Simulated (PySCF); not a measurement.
# C₈H₆O₃Ru: NMR shieldings

What do calculations give for the NMR shieldings of C₈H₆O₃Ru (`O=[CH][Ru+]1234(<-[C-]#[O+])(<-[C-]#[O+])<-[cH]5[cH]->1[cH]->2[cH-]->3[cH]->45`)?

Programs: PySCF 2.14.0, with routines of our own; each step states its level. All values are computed. Atoms count from 0.

## Step 1: The starting structure

18 atoms, charge 0, multiplicity 1; geometry from: GFN2-xTB.

## Step 2: Relaxing the molecule at PBE0-D3(BJ)/def2-SVP

Job settings and geometry (Å):

```
{"job": {"xc": "PBE0", "basis": "def2-SVP", "d3": "d3bj", "grid": 1, "maxiter": 30, "shake": 0.03, "kind": "geom"}, "charge": 0, "multiplicity": 1}
Ru     0.129610     0.136740    -0.573730
C     -1.135510     0.375290     1.305170
C     -0.069170     1.273780     1.434270
C      1.267530     0.522660     1.400980
C      0.791040    -0.881090     1.236500
C     -0.620750    -0.919830     1.275800
H     -2.123360     0.648930     1.499390
H     -0.028900     2.353960     1.664180
H      2.163720     0.895070     1.660800
H      1.463240    -1.708180     1.415320
H     -1.222950    -1.850410     1.357440
C      1.516940     0.213540    -1.746950
O      2.295960     0.243020    -2.527900
C     -0.901280     1.452330    -1.597960
O     -1.416010     2.229980    -2.201560
C     -0.600210    -1.312780    -1.660160
O     -0.207450    -2.403160    -1.355580
H     -1.358780    -1.252900    -2.508300
```

Command:

```console
> OMP_NUM_THREADS=1 python heavy_run.py task.json out
```

One launch serves the whole session: the jobs run in the order shown.

Log:

```text
step   0  E = -628.06120412  max force = 0.171552
step   1  E = -628.09440555  max force = 0.082281
step   2  E = -628.10025779  max force = 0.062328
step   3  E = -628.11108749  max force = 0.029570
step   4  E = -628.11511910  max force = 0.007476
step   5  E = -628.11660924  max force = 0.005408
step   6  E = -628.11702705  max force = 0.002161
step   7  E = -628.11714711  max force = 0.000827
step   8  E = -628.11721363  max force = 0.002052
step   9  E = -628.11725351  max force = 0.001970
step  10  E = -628.11727232  max force = 0.002218
step  11  E = -628.11730681  max force = 0.001263
step  12  E = -628.11734678  max force = 0.001512
step  13  E = -628.11735910  max force = 0.001823
step  14  E = -628.11737594  max force = 0.001359
step  15  E = -628.11739759  max force = 0.000780
step  16  E = -628.11742261  max force = 0.000578
step  17  E = -628.11743556  max force = 0.000718
step  18  E = -628.11745108  max force = 0.001010
step  19  E = -628.11746718  max force = 0.001061
step  20  E = -628.11749577  max force = 0.001273
step  21  E = -628.11749872  max force = 0.002068
step  22  E = -628.11756068  max force = 0.001155
step  23  E = -628.11758585  max force = 0.000867
step  24  E = -628.11762832  max force = 0.000711
step  25  E = -628.11763958  max force = 0.000681
step  26  E = -628.11767310  max force = 0.000964
step  27  E = -628.11771127  max force = 0.001259
step  28  E = -628.11706588  max force = 0.004777
step  29  E = -628.11767829  max force = 0.002477
step  30  E = -628.11776901  max force = 0.001492
optimisation not converged
```

Wall time 19 min (1 thread of Arm Neoverse V2, shared host); peak memory 1.4 GiB.

The steps of the relaxation: (the energy doesn't fall at every step)

```csv
step,energy from step 0 (eV),largest force component (eV/Å)
0,0.0000,8.8216
1,-0.9035,4.2311
2,-1.0627,3.2050
3,-1.3574,1.5206
4,-1.4671,0.3844
5,-1.5077,0.2781
6,-1.5190,0.1111
7,-1.5223,0.0425
8,-1.5241,0.1055
9,-1.5252,0.1013
10,-1.5257,0.1141
11,-1.5266,0.0649
12,-1.5277,0.0778
13,-1.5281,0.0937
14,-1.5285,0.0699
15,-1.5291,0.0401
16,-1.5298,0.0297
17,-1.5301,0.0369
18,-1.5306,0.0519
19,-1.5310,0.0546
20,-1.5318,0.0655
21,-1.5319,0.1063
22,-1.5335,0.0594
23,-1.5342,0.0446
24,-1.5354,0.0366
25,-1.5357,0.0350
26,-1.5366,0.0496
27,-1.5376,0.0647
28,-1.5201,0.2456
29,-1.5367,0.1274
30,-1.5392,0.0767
```

Close pairs (by a distance rule), those that changed most:

```csv
bond,before (Å),after (Å),change (Å)
C2–C3,1.534,1.411,-0.123
Ru0–C13,1.960,1.857,-0.103
Ru0–C15,1.953,2.055,+0.102
C3–H8,1.005,1.089,+0.084
Ru0–C4,2.180,2.259,+0.080
C3–C4,1.492,1.440,-0.052
C1–H6,1.043,1.088,+0.045
C11–O12,1.103,1.147,+0.044
```

The final coordinates are the input of the step that follows.

The optimisation stopped before it met its thresholds, so this geometry is not quite a stationary point, and what follows inherits that.

```csv
at the end point,value
point group (found at 0.08 Å tolerance),C1
"rotational constants (GHz, main isotopes)","0.986, 0.774, 0.751"
dipole moment (D),3.35
```

## Step 3: NMR shieldings: PBE0/pcSseg-1 Ru:us-x2c-TZVPall-2c, spin–orbit

Job settings and geometry (Å):

```
{"job": {"kind": "hnmr", "xc": "PBE0", "basis": {"default": "pcSseg-1", "Ru": "us-x2c-TZVPall-2c"}, "rel": "so"}, "charge": 0, "multiplicity": 1}
Ru     0.016261     0.135128    -0.530777
C     -0.989673     0.406273     1.476390
C      0.033786     1.414980     1.388216
C      1.280725     0.762293     1.290673
C      1.044487    -0.657669     1.317889
C     -0.352916    -0.861818     1.466253
H     -2.057435     0.589024     1.582311
H     -0.122983     2.492642     1.382544
H      2.250614     1.248138     1.195330
H      1.805119    -1.435573     1.289158
H     -0.848873    -1.831154     1.455128
C      1.355465     0.068642    -1.818099
O      2.201083     0.042064    -2.592854
C     -1.048525     1.203935    -1.614238
O     -1.717449     1.874432    -2.261473
C     -0.811151    -1.496279    -1.466362
O     -1.078589    -2.529171    -0.913668
H     -1.016274    -1.408937    -2.568710
```

Method: PBE0/pcSseg-1 Ru:us-x2c-TZVPall-2c GIAO NMR shielding, X2C with spin-orbit coupling, screened-nuclear two-electron part, Gaussian nuclei, gas phase.

Log:

```text
spin-free SCF
coarse grid: 79904 points
cycle   1  E = -5059.6698091996  dE =  5.636e+00  |g| = 4.536e+00  |ddm| = 5.941e+00
cycle   2  E = -5010.8171583247  dE =  4.885e+01  |g| = 1.643e+01  |ddm| = 3.813e+01
cycle   3  E = -5056.6132516074  dE = -4.580e+01  |g| = 6.976e+00  |ddm| = 3.425e+01
cycle   4  E = -5058.8691984874  dE = -2.256e+00  |g| = 4.993e+00  |ddm| = 4.289e+00
cycle   5  E = -5063.0116356287  dE = -4.142e+00  |g| = 2.414e+00  |ddm| = 2.765e+00
cycle   6  E = -5063.7236889346  dE = -7.121e-01  |g| = 1.152e+00  |ddm| = 1.507e+00
cycle   7  E = -5063.9209699078  dE = -1.973e-01  |g| = 5.617e-01  |ddm| = 9.984e-01
cycle   8  E = -5063.9615802963  dE = -4.061e-02  |g| = 2.430e-01  |ddm| = 2.604e-01
cycle   9  E = -5063.9710209142  dE = -9.441e-03  |g| = 7.153e-02  |ddm| = 1.308e-01
cycle  10  E = -5063.9714980552  dE = -4.771e-04  |g| = 5.164e-02  |ddm| = 7.404e-02
cycle  11  E = -5063.9719531118  dE = -4.551e-04  |g| = 8.671e-03  |ddm| = 2.827e-02
cycle  12  E = -5063.9719670407  dE = -1.393e-05  |g| = 1.954e-03  |ddm| = 7.220e-03
cycle  13  E = -5063.9719676525  dE = -6.118e-07  |g| = 9.154e-04  |ddm| = 2.307e-03
final grid: 169744 points
cycle  14  E = -5063.9715738417  dE =  1.249e-06  |g| = 2.971e-03  |ddm| = 3.609e-03
cycle  15  E = -5063.9715525624  dE =  2.128e-05  |g| = 1.181e-02  |ddm| = 8.459e-03
cycle  16  E = -5063.9715751601  dE = -2.260e-05  |g| = 1.189e-03  |ddm| = 6.626e-03
cycle  17  E = -5063.9715754081  dE = -2.480e-07  |g| = 1.059e-04  |ddm| = 7.372e-04
cycle  18  E = -5063.9715754097  dE = -1.597e-09  |g| = 5.286e-05  |ddm| = 1.152e-04
converged SCF energy = -5063.9715754097
two-component SCF
cycle   1  E = -5063.6802671841  dE = -5.064e+03  |FDS-SDF| = 2.635e+01
cycle   2  E = -5064.3288196446  dE = -6.486e-01  |FDS-SDF| = 2.076e-01
cycle   3  E = -5064.3291539937  dE = -3.343e-04  |FDS-SDF| = 7.957e-03
cycle   4  E = -5064.3291788412  dE = -2.485e-05  |FDS-SDF| = 9.728e-03
cycle   5  E = -5064.3291887519  dE = -9.911e-06  |FDS-SDF| = 6.282e-03
cycle   6  E = -5064.3291994012  dE = -1.065e-05  |FDS-SDF| = 2.235e-03
cycle   7  E = -5064.3292023327  dE = -2.932e-06  |FDS-SDF| = 1.183e-03
cycle   8  E = -5064.3292027520  dE = -4.193e-07  |FDS-SDF| = 2.900e-04
cycle   9  E = -5064.3292027918  dE = -3.982e-08  |FDS-SDF| = 9.603e-05
cycle  10  E = -5064.3292027959  dE = -4.080e-09  |FDS-SDF| = 4.345e-05
converged, E = -5064.3292027959

Field gradients (au) and densities at the nuclei (bohr^-3)
atom        Vxx        Vyy        Vzz        centre      nuclear mean
  0 Ru    -0.1879    -0.8299     1.0178      99321.864      99007.336
  1 C     -0.1019    -0.1642     0.2661        114.614        114.614
  2 C     -0.1254    -0.1750     0.3004        114.622        114.622
  3 C     -0.1330    -0.1801     0.3132        114.627        114.627
  4 C     -0.0961    -0.1618     0.2579        114.611        114.611
  5 C     -0.1209    -0.2275     0.3483        114.646        114.646
  6 H     -0.1470    -0.1658     0.3128          0.376          0.376
  7 H     -0.1468    -0.1648     0.3116          0.376          0.376
  8 H     -0.1474    -0.1641     0.3115          0.376          0.376
  9 H     -0.1468    -0.1661     0.3129          0.376          0.376
 10 H     -0.1420    -0.1613     0.3033          0.371          0.371
 11 C      0.3133     0.3930    -0.7062        115.289        115.289
 12 O     -0.0790    -0.1093     0.1883        282.822        282.822
 13 C      0.3131     0.3944    -0.7076        115.294        115.294
 14 O     -0.0742    -0.1129     0.1872        282.822        282.822
 15 C     -0.2416    -0.3207     0.5623        114.775        114.775
 16 O      0.4392     1.2536    -1.6928        282.658        282.657
 17 H     -0.1207    -0.1251     0.2458          0.384          0.384
without picture change
  0 Ru                           0.9762                    183198.671

Core orbital energies (eV)
atom   shell        mean    spread
  0 Ru 1s       -21986.299   0.000
  0 Ru 2s        -3183.214   0.000
  0 Ru 3s         -570.865   0.000
  0 Ru 4s          -82.567   0.000
  0 Ru 2p1/2     -2938.890   0.000
  0 Ru 2p3/2     -2808.207   0.053
  0 Ru 3p1/2      -475.814   0.000
  0 Ru 3p3/2      -453.344   0.130
  0 Ru 4p1/2       -53.732   0.000
  0 Ru 4p3/2       -50.237   0.464
  0 Ru 3d3/2      -285.367   0.103
  0 Ru 3d5/2      -281.078   0.136

vertical triplet (scalar unrestricted SCF): 3.183 eV

Shielding tensors (ppm)
atom      isotropic    diamagn.    paramagn.     s11        s22        s33       span
  0 Ru      567.77     4024.03    -3456.26     -90.78     369.23    1424.87    1515.65
  1 C       100.12      253.82     -153.69      46.80      90.06     163.52     116.73
  2 C        93.87      254.54     -160.67      32.81      83.32     165.48     132.67
  3 C        89.79      254.31     -164.53      26.17      79.32     163.87     137.70
  4 C        98.81      253.94     -155.13      44.41      88.77     163.24     118.83
  5 C        61.44      252.07     -190.62       2.81      20.14     161.39     158.58
  6 H        25.85       32.02       -6.17      21.22      23.05      33.29      12.07
  7 H        26.27       31.65       -5.38      21.31      23.56      33.93      12.62
  8 H        26.01       31.64       -5.62      21.28      23.37      33.40      12.12
  9 H        25.75       32.12       -6.37      21.32      22.81      33.11      11.79
 10 H        26.06       31.48       -5.43      21.76      23.60      32.81      11.06
 11 C       -27.14      260.15     -287.29    -176.44    -172.92     267.93     444.38
 12 O       -74.28      401.89     -476.17    -335.02    -275.91     388.09     723.11
 13 C       -27.80      260.41     -288.21    -177.30    -174.27     268.18     445.48
 14 O       -73.09      402.00     -475.09    -334.74    -275.04     390.52     725.26
 15 C       -48.41      240.37     -288.78    -200.99     -51.98     107.75     308.74
 16 O      -477.44      398.31     -875.75   -1257.57    -412.87     238.12    1495.70
 17 H        17.18       24.66       -7.47       6.38      16.36      28.81      22.43
```

Wall time 13 min (1 thread of Arm Neoverse V2, shared host); peak memory 2.4 GiB.

Key values:

```csv
quantity,value
energy from spin-orbit coupling,-0.3576 Eh
```

## Step 4: NMR shieldings: PBE0/pcSseg-1 Ru:us-x2c-TZVPall-2c, spin-free

Settings changed since step 3:

```diff
@@ -1,2 +1,2 @@
-{"job": {"kind": "hnmr", "xc": "PBE0", "basis": {"default": "pcSseg-1", "Ru": "us-x2c-TZVPall-2c"}, "rel": "so"}, "charge": 0, "multiplicity": 1}
+{"job": {"kind": "hnmr", "xc": "PBE0", "basis": {"default": "pcSseg-1", "Ru": "us-x2c-TZVPall-2c"}, "rel": "sf"}, "charge": 0, "multiplicity": 1}
 Ru     0.016261     0.135128    -0.530777
```

Method: PBE0/pcSseg-1 Ru:us-x2c-TZVPall-2c GIAO NMR shielding, spin-free X2C, Gaussian nuclei, gas phase.

Log:

```text
spin-free SCF
coarse grid: 79904 points
cycle   1  E = -5059.6698091996  dE =  5.636e+00  |g| = 4.536e+00  |ddm| = 5.941e+00
cycle   2  E = -5010.8171583247  dE =  4.885e+01  |g| = 1.643e+01  |ddm| = 3.813e+01
cycle   3  E = -5056.6132516074  dE = -4.580e+01  |g| = 6.976e+00  |ddm| = 3.425e+01
cycle   4  E = -5058.8691984874  dE = -2.256e+00  |g| = 4.993e+00  |ddm| = 4.289e+00
cycle   5  E = -5063.0116356287  dE = -4.142e+00  |g| = 2.414e+00  |ddm| = 2.765e+00
cycle   6  E = -5063.7236889346  dE = -7.121e-01  |g| = 1.152e+00  |ddm| = 1.507e+00
cycle   7  E = -5063.9209699078  dE = -1.973e-01  |g| = 5.617e-01  |ddm| = 9.984e-01
cycle   8  E = -5063.9615802963  dE = -4.061e-02  |g| = 2.430e-01  |ddm| = 2.604e-01
cycle   9  E = -5063.9710209142  dE = -9.441e-03  |g| = 7.153e-02  |ddm| = 1.308e-01
cycle  10  E = -5063.9714980552  dE = -4.771e-04  |g| = 5.164e-02  |ddm| = 7.404e-02
cycle  11  E = -5063.9719531118  dE = -4.551e-04  |g| = 8.671e-03  |ddm| = 2.827e-02
cycle  12  E = -5063.9719670407  dE = -1.393e-05  |g| = 1.954e-03  |ddm| = 7.220e-03
cycle  13  E = -5063.9719676525  dE = -6.118e-07  |g| = 9.154e-04  |ddm| = 2.307e-03
final grid: 169744 points
cycle  14  E = -5063.9715738417  dE =  1.249e-06  |g| = 2.971e-03  |ddm| = 3.609e-03
cycle  15  E = -5063.9715525624  dE =  2.128e-05  |g| = 1.181e-02  |ddm| = 8.459e-03
cycle  16  E = -5063.9715751601  dE = -2.260e-05  |g| = 1.189e-03  |ddm| = 6.626e-03
cycle  17  E = -5063.9715754081  dE = -2.480e-07  |g| = 1.059e-04  |ddm| = 7.372e-04
cycle  18  E = -5063.9715754097  dE = -1.597e-09  |g| = 5.286e-05  |ddm| = 1.152e-04
converged SCF energy = -5063.9715754097
check of the scalar solution
cycle   1  E = -5063.9715754097  dE = -5.064e+03  |FDS-SDF| = 3.145e+00
cycle   2  E = -5063.9722140942  dE = -6.387e-04  |FDS-SDF| = 3.111e-03
cycle   3  E = -5063.9722140922  dE =  2.026e-09  |FDS-SDF| = 1.578e-04
cycle   4  E = -5063.9722140844  dE =  7.841e-09  |FDS-SDF| = 2.712e-04
cycle   5  E = -5063.9722140963  dE = -1.189e-08  |FDS-SDF| = 5.100e-05
converged, E = -5063.9722140963

Field gradients (au) and densities at the nuclei (bohr^-3)
atom        Vxx        Vyy        Vzz        centre      nuclear mean
  0 Ru    -0.1868    -0.8308     1.0176      99286.868      98972.342
  1 C     -0.1019    -0.1642     0.2661        114.614        114.614
  2 C     -0.1254    -0.1750     0.3004        114.622        114.622
  3 C     -0.1330    -0.1802     0.3132        114.627        114.627
  4 C     -0.0961    -0.1618     0.2579        114.611        114.611
  5 C     -0.1209    -0.2275     0.3484        114.646        114.646
  6 H     -0.1470    -0.1658     0.3128          0.376          0.376
  7 H     -0.1468    -0.1648     0.3116          0.376          0.376
  8 H     -0.1474    -0.1641     0.3115          0.376          0.376
  9 H     -0.1468    -0.1661     0.3129          0.376          0.376
 10 H     -0.1420    -0.1613     0.3033          0.371          0.371
 11 C      0.3134     0.3929    -0.7063        115.289        115.289
 12 O     -0.0789    -0.1091     0.1880        282.822        282.822
 13 C      0.3132     0.3944    -0.7076        115.294        115.294
 14 O     -0.0742    -0.1127     0.1869        282.822        282.822
 15 C     -0.2416    -0.3207     0.5623        114.775        114.775
 16 O      0.4392     1.2536    -1.6928        282.658        282.657
 17 H     -0.1207    -0.1251     0.2458          0.384          0.384
without picture change
  0 Ru                           0.9778                    183202.690

Core orbital energies (eV)
atom   shell        mean    spread
  0 Ru 1s       -21987.053   0.000
  0 Ru 2s        -3183.363   0.000
  0 Ru 3s         -570.901   0.000
  0 Ru 4s          -82.574   0.000
  0 Ru 2p        -2850.595   0.090
  0 Ru 3p         -460.641   0.221
  0 Ru 4p          -51.370   0.783
  0 Ru 3d         -282.807   0.148

Shielding tensors (ppm)
atom      isotropic    diamagn.    paramagn.     s11        s22        s33       span
  0 Ru       30.07     4305.82    -4275.75    -625.74    -159.16     875.12    1500.86
  1 C        99.28      253.61     -154.33      47.69      88.25     161.90     114.22
  2 C        93.05      254.32     -161.26      33.42      81.48     164.26     130.83
  3 C        88.94      254.09     -165.15      26.67      77.34     162.80     136.13
  4 C        97.98      253.73     -155.74      45.51      87.03     161.41     115.90
  5 C        60.73      251.78     -191.05       1.60      20.04     160.54     158.94
  6 H        26.00       32.03       -6.03      21.58      23.15      33.26      11.68
  7 H        26.43       31.66       -5.23      21.78      23.58      33.92      12.14
  8 H        26.18       31.65       -5.47      21.76      23.37      33.40      11.65
  9 H        25.89       32.13       -6.23      21.66      22.95      33.07      11.41
 10 H        26.20       31.49       -5.29      21.75      24.01      32.83      11.08
 11 C       -40.70      259.61     -300.32    -197.46    -193.89     269.24     466.71
 12 O       -76.04      401.40     -477.44    -338.95    -278.66     389.49     728.44
 13 C       -41.27      259.88     -301.15    -198.12    -195.39     269.69     467.81
 14 O       -74.88      401.51     -476.39    -338.70    -277.91     391.97     730.67
 15 C       -64.79      240.01     -304.80    -223.01     -54.16      82.79     305.80
 16 O      -479.26      398.07     -877.33   -1258.36    -421.81     242.39    1500.75
 17 H        18.30       24.61       -6.31       9.76      15.79      29.35      19.59
```

Wall time 4.1 min (1 thread of Arm Neoverse V2, shared host); peak memory 1.7 GiB.

## Step 5: Shieldings side by side

```csv
run,Ru0,C15,C11,C13,O16,O14,O12,time
"step 3, PBE0/pcSseg-1 Ru:us-x2c-TZVPall-2c, spin–orbit",567.8,-48.4,-27.1,-27.8,-477.4,-73.1,-74.3,13 min
"step 4, PBE0/pcSseg-1 Ru:us-x2c-TZVPall-2c, spin-free",30.1,-64.8,-40.7,-41.3,-479.3,-74.9,-76.0,4.1 min
```

## Step 6: Outcome

| quantity | value |
| --- | --- |
| point group | C1 |
| rotational constants (main isotopes) | 0.99, 0.77, 0.75 GHz |
| energy from spin-orbit coupling (step 3, PBE0/pcSseg-1 Ru:us-x2c-TZVPall-2c, spin–orbit) | -0.3576 Eh |
| shieldings (step 3, PBE0/pcSseg-1 Ru:us-x2c-TZVPall-2c, spin–orbit) | Ru0 567.8, C1 100.1, C2 93.9, C3 89.8, C4 98.8, C5 61.4, C11 -27.1, O12 -74.3, C13 -27.8, O14 -73.1, C15 -48.4, O16 -477.4 ppm |
| shieldings (step 4, PBE0/pcSseg-1 Ru:us-x2c-TZVPall-2c, spin-free) | Ru0 30.1, C1 99.3, C2 93.1, C3 88.9, C4 98.0, C5 60.7, C11 -40.7, O12 -76.0, C13 -41.3, O14 -74.9, C15 -64.8, O16 -479.3 ppm |

What this shows: The start was shaken at random, so part of the energy gained undoes that. Relaxing lowered the energy by 1.539 eV in 30 steps; the close pair that moved most is C2–C3, from 1.534 to 1.411 Å. A contracted two-component basis is stiff near heavy nuclei, so the absolute shieldings of the heavy atoms from it are rough. Ru0 moves most between the runs, by 538 ppm; the labels say what changes from run to run.
